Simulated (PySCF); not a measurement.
# C6H4FNO2: NMR shifts in gas and solvents, part 2 of 2

PySCF 2.14.0. Atoms count from 0.

**6. Shielding tensors: B97-2/pcSseg-2**

The job: settings as JSON, then the geometry in Å.

```
{"job": {"kind": "nmr", "xc": "B97-2", "basis": "pcSseg-2", "pop": false}, "charge": 0, "multiplicity": 1}
O      2.818542     1.214366    -0.292465
N      2.299716     0.120440    -0.353336
O      2.886328    -0.915207    -0.583263
C      0.855833     0.044206    -0.132305
C      0.234411    -1.192299    -0.183040
C     -1.129867    -1.266477     0.025988
C     -1.826938    -0.097779     0.278405
F     -3.141213    -0.167143     0.479424
C     -1.210653     1.140358     0.330024
C      0.153886     1.210685     0.121201
H      0.824360    -2.075693    -0.384272
H     -1.657710    -2.210790    -0.003616
H     -1.799972     2.025512     0.531033
H      0.682650     2.153246     0.151298
```

With the program's defaults for keys left out, this is: GIAO B97-2/pcSseg-2 NMR shielding, non-relativistic, gas phase.

What it wrote:

```text
coarse grid: 13320 points
cycle   1  E = -535.7399648420  dE =  2.284e+00  |g| = 1.263e+00  |ddm| = 3.431e+00
cycle   2  E = -535.1246323336  dE =  6.153e-01  |g| = 2.331e+00  |ddm| = 2.619e+00
cycle   3  E = -536.0098833281  dE = -8.853e-01  |g| = 1.644e-01  |ddm| = 1.808e+00
cycle   4  E = -536.0115467353  dE = -1.663e-03  |g| = 1.368e-01  |ddm| = 2.077e-01
cycle   5  E = -536.0160464117  dE = -4.500e-03  |g| = 3.376e-02  |ddm| = 1.132e-01
cycle   6  E = -536.0163356692  dE = -2.893e-04  |g| = 6.041e-03  |ddm| = 3.536e-02
cycle   7  E = -536.0163427137  dE = -7.045e-06  |g| = 2.299e-03  |ddm| = 5.773e-03
final grid: 133752 points
cycle   8  E = -536.0140134938  dE = -1.444e-04  |g| = 8.637e-03  |ddm| = 1.266e-01
cycle   9  E = -536.0139671648  dE =  4.633e-05  |g| = 1.782e-02  |ddm| = 1.954e-02
cycle  10  E = -536.0140228523  dE = -5.569e-05  |g| = 4.450e-03  |ddm| = 1.423e-02
cycle  11  E = -536.0140265654  dE = -3.713e-06  |g| = 5.382e-04  |ddm| = 3.537e-03
cycle  12  E = -536.0140265985  dE = -3.306e-08  |g| = 3.364e-04  |ddm| = 6.407e-04
cycle  13  E = -536.0140266189  dE = -2.042e-08  |g| = 3.803e-05  |ddm| = 2.148e-04
cycle  14  E = -536.0140266191  dE = -1.760e-10  |g| = 2.295e-05  |ddm| = 4.819e-05
converged SCF energy = -536.0140266191

GIAO shielding tensors (ppm)
atom      isotropic    diamagn.    paramagn.     s11        s22        s33       span
  0 O     -277.029     396.385    -673.414   -618.505   -410.442    197.861    816.366
  1 N     -131.595     306.415    -438.009   -272.881   -171.696     49.794    322.675
  2 O     -277.033     396.386    -673.420   -618.521   -410.433    197.854    816.375
  3 C       34.920     260.340    -225.421    -40.377     36.764    108.372    148.749
  4 C       50.651     255.707    -205.056    -42.796     18.045    176.703    219.499
  5 C       63.899     256.200    -192.301    -19.377     44.344    166.729    186.106
  6 C        8.109     252.787    -244.678    -84.084     26.494     81.917    166.001
  7 F      278.342     468.404    -190.062    189.429    270.063    375.533    186.104
  8 C       63.895     256.199    -192.304    -19.387     44.345    166.728    186.115
  9 C       50.658     255.710    -205.052    -42.789     18.052    176.710    219.498
 10 H       22.841      31.360      -8.519     19.154     22.702     26.668      7.514
 11 H       24.312      30.542      -6.230     20.947     24.459     27.529      6.583
 12 H       24.312      30.546      -6.234     20.946     24.458     27.530      6.584
 13 H       22.842      31.365      -8.523     19.156     22.703     26.667      7.511
```

Wall time 32 s (2 threads of AMD EPYC 9R45, shared host); peak memory 2.8 GiB.

This run: δ C6 177.3, C3 150.5, C4 134.7, C5 121.5, H10 8.79, H11 7.32 ppm (means over like atoms).

**7. Nuclear shieldings: WP04/pcSseg-2 in chloroform**

Settings changed since step 6:

```diff
@@ -1,2 +1,2 @@
-{"job": {"kind": "nmr", "xc": "B97-2", "basis": "pcSseg-2", "pop": false}, "charge": 0, "multiplicity": 1}
+{"job": {"kind": "nmr", "xc": "WP04", "basis": "pcSseg-2", "pop": false, "solvent": "chloroform"}, "charge": 0, "multiplicity": 1}
 O      2.818542     1.214366    -0.292465
```

Level: GIAO WP04/pcSseg-2 NMR shielding, non-relativistic, IEF-PCM chloroform.

What it wrote:

```text
coarse grid: 13320 points
cycle   1  E = -546.9837825479  dE =  2.174e+00  |g| = 1.585e+00  |ddm| = 3.658e+00
cycle   2  E = -545.9753167785  dE =  1.008e+00  |g| = 2.931e+00  |ddm| = 3.065e+00
cycle   3  E = -547.3719384798  dE = -1.397e+00  |g| = 2.818e-01  |ddm| = 2.270e+00
cycle   4  E = -547.3830625164  dE = -1.112e-02  |g| = 1.745e-01  |ddm| = 3.335e-01
cycle   5  E = -547.3894491366  dE = -6.387e-03  |g| = 6.421e-02  |ddm| = 1.455e-01
cycle   6  E = -547.3904630048  dE = -1.014e-03  |g| = 9.300e-03  |ddm| = 5.411e-02
cycle   7  E = -547.3904778122  dE = -1.481e-05  |g| = 4.688e-03  |ddm| = 8.766e-03
cycle   8  E = -547.3904812098  dE = -3.398e-06  |g| = 2.472e-03  |ddm| = 3.747e-03
final grid: 133752 points
cycle   9  E = -547.3959343526  dE = -1.902e-04  |g| = 1.209e-02  |ddm| = 1.406e-01
cycle  10  E = -547.3958152321  dE =  1.191e-04  |g| = 2.802e-02  |ddm| = 2.458e-02
cycle  11  E = -547.3959567555  dE = -1.415e-04  |g| = 5.963e-03  |ddm| = 1.704e-02
cycle  12  E = -547.3959635022  dE = -6.747e-06  |g| = 1.500e-03  |ddm| = 4.183e-03
cycle  13  E = -547.3959638308  dE = -3.286e-07  |g| = 5.267e-04  |ddm| = 1.188e-03
cycle  14  E = -547.3959638774  dE = -4.662e-08  |g| = 2.215e-04  |ddm| = 4.084e-04
cycle  15  E = -547.3959638865  dE = -9.080e-09  |g| = 4.292e-05  |ddm| = 1.523e-04
cycle  16  E = -547.3959638868  dE = -3.117e-10  |g| = 1.703e-05  |ddm| = 3.184e-05
converged SCF energy = -547.3959638868

GIAO shielding tensors (ppm)
atom      isotropic    diamagn.    paramagn.     s11        s22        s33       span
  0 O     -294.649     394.957    -689.606   -634.248   -427.808    178.108    812.356
  1 N     -157.261     307.096    -464.358   -289.774   -212.179     30.169    319.943
  2 O     -294.635     394.976    -689.611   -634.205   -427.812    178.111    812.316
  3 C       16.209     263.141    -246.932    -54.032     10.331     92.327    146.359
  4 C       36.264     256.199    -219.935    -58.469      2.219    165.043    223.512
  5 C       48.584     254.748    -206.164    -36.074     25.363    156.462    192.536
  6 C       -8.193     255.783    -263.976   -102.212     11.415     66.218    168.430
  7 F      281.686     472.586    -190.901    193.819    279.706    371.532    177.713
  8 C       48.581     254.754    -206.173    -36.082     25.357    156.467    192.549
  9 C       36.280     256.198    -219.918    -58.454      2.234    165.059    223.513
 10 H       23.226      30.782      -7.557     19.575     23.070     27.032      7.457
 11 H       24.480      29.583      -5.103     21.065     24.541     27.834      6.769
 12 H       24.480      29.587      -5.107     21.064     24.541     27.834      6.771
 13 H       23.226      30.792      -7.565     19.577     23.071     27.031      7.454
```

Wall time 34 s (2 threads of AMD EPYC 9R45, shared host); peak memory 2.8 GiB.

This run: δ C6 183.3, C3 158.9, C4 138.8, C5 126.5, H10 8.64, H11 7.39 ppm (means over like atoms).

**8. Shielding tensors: wB97X-D/pcSseg-2 in chloroform**

Settings changed since step 7:

```diff
@@ -1,2 +1,2 @@
-{"job": {"kind": "nmr", "xc": "WP04", "basis": "pcSseg-2", "pop": false, "solvent": "chloroform"}, "charge": 0, "multiplicity": 1}
+{"job": {"kind": "nmr", "xc": "wB97X-D", "basis": "pcSseg-2", "pop": false, "solvent": "chloroform"}, "charge": 0, "multiplicity": 1}
 O      2.818542     1.214366    -0.292465
```

Method: GIAO wB97X-D/pcSseg-2 NMR shielding, non-relativistic, IEF-PCM chloroform.

What it wrote:

```text
coarse grid: 13320 points
cycle   1  E = -535.7213186956  dE =  2.659e+00  |g| = 1.307e+00  |ddm| = 3.343e+00
cycle   2  E = -535.4914056347  dE =  2.299e-01  |g| = 1.864e+00  |ddm| = 1.977e+00
cycle   3  E = -536.0235929150  dE = -5.322e-01  |g| = 8.779e-02  |ddm| = 1.197e+00
cycle   4  E = -536.0246238316  dE = -1.031e-03  |g| = 5.896e-02  |ddm| = 1.070e-01
cycle   5  E = -536.0253464923  dE = -7.227e-04  |g| = 1.481e-02  |ddm| = 4.912e-02
cycle   6  E = -536.0254050579  dE = -5.857e-05  |g| = 4.674e-03  |ddm| = 1.706e-02
cycle   7  E = -536.0254135636  dE = -8.506e-06  |g| = 1.727e-03  |ddm| = 7.454e-03
final grid: 133752 points
cycle   8  E = -536.0242104936  dE = -2.605e-04  |g| = 1.059e-02  |ddm| = 9.915e-02
cycle   9  E = -536.0242084502  dE =  2.043e-06  |g| = 1.200e-02  |ddm| = 1.743e-02
cycle  10  E = -536.0242293051  dE = -2.085e-05  |g| = 9.421e-04  |ddm| = 7.551e-03
cycle  11  E = -536.0242294413  dE = -1.362e-07  |g| = 7.444e-04  |ddm| = 1.265e-03
cycle  12  E = -536.0242295380  dE = -9.664e-08  |g| = 2.269e-04  |ddm| = 6.574e-04
cycle  13  E = -536.0242295507  dE = -1.270e-08  |g| = 7.967e-05  |ddm| = 2.190e-04
cycle  14  E = -536.0242295541  dE = -3.467e-09  |g| = 5.147e-05  |ddm| = 1.344e-04
cycle  15  E = -536.0242295551  dE = -9.861e-10  |g| = 1.320e-05  |ddm| = 6.979e-05
converged SCF energy = -536.0242295551

GIAO shielding tensors (ppm)
atom      isotropic    diamagn.    paramagn.     s11        s22        s33       span
  0 O     -275.645     394.562    -670.207   -607.195   -416.096    196.357    803.552
  1 N     -150.403     306.619    -457.022   -292.672   -210.329     51.792    344.464
  2 O     -275.633     394.567    -670.199   -607.153   -416.082    196.337    803.490
  3 C       31.093     259.954    -228.861    -46.738     34.594    105.425    152.163
  4 C       46.284     253.355    -207.071    -51.227     11.858    178.222    229.449
  5 C       59.847     253.316    -193.469    -26.630     37.468    168.704    195.334
  6 C        3.457     252.837    -249.380    -96.671     25.969     81.074    177.745
  7 F      287.468     470.021    -182.553    201.382    281.401    379.620    178.238
  8 C       59.840     253.300    -193.460    -26.637     37.455    168.702    195.339
  9 C       46.287     253.368    -207.081    -51.233     11.874    178.220    229.453
 10 H       22.622      31.002      -8.380     18.871     22.488     26.506      7.636
 11 H       23.970      30.142      -6.173     20.472     24.194     27.243      6.772
 12 H       23.969      30.144      -6.175     20.470     24.194     27.244      6.774
 13 H       22.623      31.005      -8.382     18.875     22.489     26.505      7.630
```

It took 43 s on 2 threads of AMD EPYC 9R45, shared host; peak memory 2.8 GiB.

Key values: δ C6 183.6, C3 156.0, C4 140.8, C5 127.3, H10 8.99, H11 7.64 ppm (means over like atoms).

**9. Run by run: NMR shifts**

Shifts (ppm) of some atoms, chosen among heavy atoms and hydrogens apart, means over like atoms, with basis size and wall time (the measured row can stand on another reference than the computed rows):

| run | C3 | C4 | H10 | H11 | O0 | N1 | F7 | functions | time |
| --- | --- | --- | --- | --- | --- | --- | --- | --- | --- |
| PBE0/pcSseg-2 | 153.0 | 137.6 | 8.87 | 7.39 | 614.9 | 401.6 | -102.7 | 416 | 36 s |
| KT3/pcSseg-2 | 142.3 | 125.1 | 8.51 | 7.10 | 567.3 | 365.7 | -117.0 | 416 | 47 s |
| wB97X-D/pcSseg-2 | 154.8 | 139.5 | 8.90 | 7.42 | 622.2 | 408.6 | -100.1 | 416 | 47 s |
| B97-2/pcSseg-2 | 150.5 | 134.7 | 8.79 | 7.32 | 604.7 | 393.3 | -102.4 | 416 | 32 s |
| WP04/pcSseg-2 in chloroform | 158.9 | 138.8 | 8.64 | 7.39 | 618.1 | 407.3 | -102.7 | 416 | 34 s |
| wB97X-D/pcSseg-2 in chloroform | 156.0 | 140.8 | 8.99 | 7.64 | 610.8 | 414.9 | -100.3 | 416 | 43 s |
| measured | – | – | – | – | – | – | -102.7 | – | – |

Measured: G. Saielli, R. Bini, A. Bagno, Computational 19F NMR. 2. Organic compounds, RSC Adv. 2014, ESI (exp. from Berger-Braun-Kalinowski 1994 and Everett 1995).

**10. Results**

This closing draws on all 2 parts.

| quantity | value |
| --- | --- |
| point group | C2v |
| rotational constants (main isotopes) | 4.01, 0.81, 0.68 GHz |
| 13C shifts against TMS (PBE0/pcSseg-2, means over atoms taken as alike) | 180.4, 153.0, 137.6, 124.1 ppm |
| 1H shifts against TMS (PBE0/pcSseg-2, means over atoms taken as alike) | 8.87, 7.39 ppm |
| 17O shifts against H2O (PBE0/pcSseg-2, means over atoms taken as alike) | 614.9 ppm |
| 15N shifts against NH3 (PBE0/pcSseg-2) | 401.6 ppm |
| 19F shifts against CFCl3 (PBE0/pcSseg-2) | -102.7 ppm |
| measured, and computed on the same scale | C6 δ 166.5, 180.4; F7 δ -102.7, -102.7 ppm |
| range of the shift of O0 (wB97X-D/pcSseg-2 runs) | 610.8 to 622.2 ppm |

What this shows: Relaxing lowered the energy by 0.115 eV in 13 steps; the close pair that moved most is N1–C3, from 1.405 to 1.463 Å. No frequency check was run at this level, so the end point may be a saddle. At PBE0/pcSseg-2: The widest tensor belongs to O0, O2: span 830 ppm, with a paramagnetic part of -682 ppm. The one measured 13C shift is missed by +13.9 ppm (computed less measured, unscaled). The one measured 19F shift is missed by -0.0 ppm (computed less measured, unscaled). Vibration, temperature and solvent are missing from the calculation, and it holds one conformer, so part of the miss against the measured shifts is not the functional's. NICS(1)zz of -26 ppm above the planar ring from C3 marks a diatropic (aromatic) ring current. At one level, wB97X-D/pcSseg-2: In ppm, O0 (with its like atoms) moves most: its shift spreads over 11.4 ppm, from 610.8 (wB97X-D/pcSseg-2 in chloroform) to 622.2 (wB97X-D/pcSseg-2).
